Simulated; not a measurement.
# InF3: the cost of one run

Method: DFT r2SCAN, scalar-relativistic, plane waves, PAW.

2 further runs of the same task are left out: 2 set aside as unsound or not needed. Runs told in other sessions of the task aren't counted.

### 1 The structure to begin with

The structure is cubic, space group Pm-3m (No. 221). Conventional cell: a = 4.030 Å, b = 4.030 Å, c = 4.030 Å, α = 90.00°, β = 90.00°, γ = 90.00°. Around Sc (site symmetry m-3m) lie 6 F at 2.02 Å. F (site symmetry 4/mmm) is surrounded by 2 Sc at 2.02 Å.

As a file:

```
Sc F
1.0
     4.03031    0.00000    0.00000
     0.00000    4.03031    0.00000
     0.00000    0.00000    4.03031
Sc F
1 3
Direct
  0.00000 0.00000 0.00000
  0.50000 0.00000 0.00000
  0.00000 0.50000 0.00000
  0.00000 0.00000 0.50000
```

It is the result of an earlier relaxation at this level (volume 16.37 Å³/atom; gap on the mesh: 6.98 eV).

### 2 Swap Sc → In

InF3 starts from the relaxed positions of ScF3, with all lengths scaled by 0.949, a guess from tabulated radii.

### 3 Probe: one point at the start (InF3)

input.yaml

```yaml
crystal:
  lattice:
    - [3.824261429, 0.0, 0.0]
    - [0.0, 3.824261429, 0.0]
    - [0.0, 0.0, 3.824261429]
  atoms:
    - { symbol: In, position: [0.0, 0.0, 0.0] }
    - { symbol: F, position: [0.5, 0.0, 0.0] }
    - { symbol: F, position: [0.0, 0.5, 0.0] }
    - { symbol: F, position: [0.0, 0.0, 0.5] }
basis:
  ecutwfc: 500
kpoints:
  mp_grid: { grid: [6, 6, 6] }
hamiltonian:
  xc: r2scan
scf:
  occupations: { method: gaussian, width: 0.1 }
output:
  forces: true
  stress: true
  eigenvalues: true
```

The run is started by

```sh
dft run input.yaml --threads 1 --pin off --max-ram 2560MiB --backend cpu --events-out ev --progress --plain --runs-dir out
```

**Question.** How long does this run take on 1 thread of Intel Xeon 6975P-C (Granite Rapids), shared host, and how much memory does it need?

About 2 s, with a peak of 0.49 GiB.
